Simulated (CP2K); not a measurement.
# BSbH4O (SMILES O[BH][SbH2]) at GFN2-xTB

Aim: the energy difference between two shapes of BSbH4O at GFN2-xTB, from 2 runs. 

The results are computed with CP2K 2026.2.

2 further runs of the same task are left out: 1 that didn't finish, 1 set aside as unsound or not needed.

**1. The structure to begin with**

BSbH4O has 7 atoms, charge 0, and is taken as a singlet. As SMILES, `O[BH][SbH2]`. Geometry: a GFN2-xTB relaxation, a rough one for these elements and not checked as a minimum. This is one conformer, not always the lowest.

Bond lengths: O1–B2 1.317 Å, B2–Sb3 2.235 Å, O1–H4 0.959 Å, B2–H5 1.171 Å, Sb3–H6 1.698 Å, Sb3–H7 1.681 Å. Angles: O1–B2–Sb3 124.2°, O1–B2–H5 115.6°, Sb3–B2–H5 120.1°, B2–O1–H4 119.2°, B2–Sb3–H6 92.9°, B2–Sb3–H7 93.6°, H6–Sb3–H7 89.2°.

**2. The energy at GFN2-xTB**

Input file qs.inp:

```
&GLOBAL
    PROJECT_NAME qs
    RUN_TYPE ENERGY
    PRINT_LEVEL MEDIUM
&END GLOBAL

&FORCE_EVAL
    METHOD Quickstep
    &DFT
        &QS
            METHOD XTB
            EPS_DEFAULT 1.0E-10
            &XTB
                GFN_TYPE TBLITE
                &TBLITE
                    METHOD GFN2
                &END TBLITE
                CHECK_ATOMIC_CHARGES F
            &END XTB
        &END QS
        &POISSON
            PERIODIC NONE
            POISSON_SOLVER ANALYTIC
        &END POISSON
        &SCF
            SCF_GUESS ATOMIC
            EPS_SCF 1.0E-06
            MAX_SCF 150
            ADDED_MOS 4
            &DIAGONALIZATION
                ALGORITHM STANDARD
            &END DIAGONALIZATION
            &MIXING
                METHOD DIRECT_P_MIXING
                ALPHA 0.4
            &END MIXING
            &SMEAR ON
                METHOD FERMI_DIRAC
                ELECTRONIC_TEMPERATURE [K] 300
            &END SMEAR
        &END SCF
        &PRINT
            &MOMENTS
                PERIODIC F
                REFERENCE COM
                MAX_MOMENT 1
            &END MOMENTS
            &MO ON
                ENERGIES T
                OCCUPATION_NUMBERS T
                NDIGITS 6
                &EACH
                    QS_SCF 0
                &END EACH
                ADD_LAST NUMERIC
            &END MO
            &HIRSHFELD OFF
            &END HIRSHFELD
        &END PRINT
    &END DFT
    &SUBSYS
        &CELL
            ABC 13.9 13 12.4
            PERIODIC NONE
        &END CELL
        &COORD
            O     -1.398360    -0.745050    -0.618160
            B     -0.085580    -0.641730    -0.613830
            Sb     1.029870     1.170210     0.071080
            H     -1.925960    -0.025680    -0.265560
            H      0.496330    -1.557690    -1.053450
            H     -0.083670     1.491540     1.311720
            H      1.967360     0.308400     1.168200
        &END COORD
        &TOPOLOGY
            &CENTER_COORDINATES
            &END CENTER_COORDINATES
        &END TOPOLOGY
    &END SUBSYS
&END FORCE_EVAL
```

Started as:

```sh
OMP_NUM_THREADS=1 cp2k.psmp qs.inp > qs.out
```

What it wrote:

```text
CP2K| version string:                                       CP2K version 2026.2
[...]
 GLOBAL| Method name                                                        CP2K
[...]
 GLOBAL| Run type                                                         ENERGY
[...]
                             - Atoms:                                          7
[...]
                             - Spherical basis functions:                     21
[...]
 Number of electrons:                                                         18
[...]
  *** SCF run converged in    15 steps ***
[...]
  Fermi energy:                                                -0.25104626347365
[...]
 TB_DIPOLE| Moment [Debye]         -0.67984853       0.96608173      -0.58241841
 TB_DIPOLE| Derivative [a.u.]       0.00000000       0.00000000       0.00000000
[...]
 ENERGY| Total FORCE_EVAL ( QS ) energy [hartree]             -9.552877846563920
[...]
```

Wall time 0.26 s (1 thread of Arm Neoverse V1, shared host).

**3. The distorted shape, same level**

Input file molecule.inp:

```
&GLOBAL
  PROJECT_NAME molecule
  RUN_TYPE ENERGY
  PRINT_LEVEL MEDIUM
&END GLOBAL

&FORCE_EVAL
  METHOD QS
  &DFT
    CHARGE 0
    MULTIPLICITY 1
    &QS
      METHOD XTB
      EPS_DEFAULT 1.0E-10
      &XTB
        GFN_TYPE TBLITE
        &TBLITE
          METHOD GFN2
        &END TBLITE
        CHECK_ATOMIC_CHARGES F
      &END XTB
    &END QS
    &POISSON
      PERIODIC NONE
      POISSON_SOLVER ANALYTIC
    &END POISSON
    &SCF
      SCF_GUESS ATOMIC
      EPS_SCF 1.0E-06
      MAX_SCF 150
      ADDED_MOS 4
      &DIAGONALIZATION
        ALGORITHM STANDARD
      &END DIAGONALIZATION
      &MIXING
        METHOD DIRECT_P_MIXING
        ALPHA 0.4
      &END MIXING
      &SMEAR ON
        METHOD FERMI_DIRAC
        ELECTRONIC_TEMPERATURE [K] 300
      &END SMEAR
    &END SCF
    &PRINT
      &MOMENTS
        PERIODIC F
        REFERENCE COM
        MAX_MOMENT 1
      &END MOMENTS
      &MO ON
        ENERGIES T
        OCCUPATION_NUMBERS T
        NDIGITS 6
        &EACH
          QS_SCF 0
        &END EACH
        ADD_LAST NUMERIC
      &END MO
      &HIRSHFELD OFF
      &END HIRSHFELD
    &END PRINT
  &END DFT
  &SUBSYS
    &CELL
      ABC [angstrom] 14 13 12.3
      PERIODIC NONE
    &END CELL
    &COORD
      O     -1.642837    -0.800000    -0.544985
      B     -0.196212    -0.550510    -0.664724
      Sb     1.087452     1.166782     0.067277
      H     -1.956099     0.053895    -0.303376
      H      0.421910    -1.474864    -0.933071
      H     -0.101421     1.560328     1.383646
      H      1.995230     0.294474     1.134234
    &END COORD
    &TOPOLOGY
      &CENTER_COORDINATES
      &END CENTER_COORDINATES
    &END TOPOLOGY
  &END SUBSYS
&END FORCE_EVAL
```

Started as:

```sh
OMP_NUM_THREADS=1 cp2k.psmp -i molecule.inp > molecule.out 2>&1
```

What it wrote:

```text
CP2K| version string:                                       CP2K version 2026.2
[...]
 GLOBAL| Method name                                                        CP2K
[...]
 GLOBAL| Run type                                                         ENERGY
[...]
                             - Atoms:                                          7
[...]
                             - Spherical basis functions:                     21
[...]
 Number of electrons:                                                         18
[...]
  *** SCF run converged in    17 steps ***
[...]
  Fermi energy:                                                -0.28661771200683
[...]
 TB_DIPOLE| Moment [Debye]          0.55464544       1.44037740      -0.87958482
 TB_DIPOLE| Derivative [a.u.]       0.00000000       0.00000000       0.00000000
[...]
 ENERGY| Total FORCE_EVAL ( QS ) energy [hartree]             -9.529198198622623
[...]
```

Run time: 0.26 s. Hardware: 1 thread of Arm Neoverse V1, shared host.

**4. What came out**

Level: GFN2-xTB.

```
                                                  quantity        value
                                 first shape: total energy  -9.55288 Eh
    first shape: dipole moment (from atomic charges alone)       1.32 D
                                  first shape: HOMO energy     -9.45 eV
                                  first shape: LUMO energy     -5.94 eV
                                first shape: HOMO–LUMO gap      3.51 eV
                             distorted shape: total energy  -9.52920 Eh
distorted shape: dipole moment (from atomic charges alone)       1.78 D
                              distorted shape: HOMO energy     -9.73 eV
                              distorted shape: LUMO energy     -6.90 eV
                            distorted shape: HOMO–LUMO gap      2.83 eV
                    energy change with the atoms displaced     0.644 eV
```

What this shows: With the atoms displaced the energy rises by 0.64 eV (62.2 kJ/mol). The dipole (first shape) comes from point charges on the atoms alone, without atomic dipoles, so it is partial. The dipole (distorted shape) comes from point charges on the atoms alone, without atomic dipoles, so it is partial.
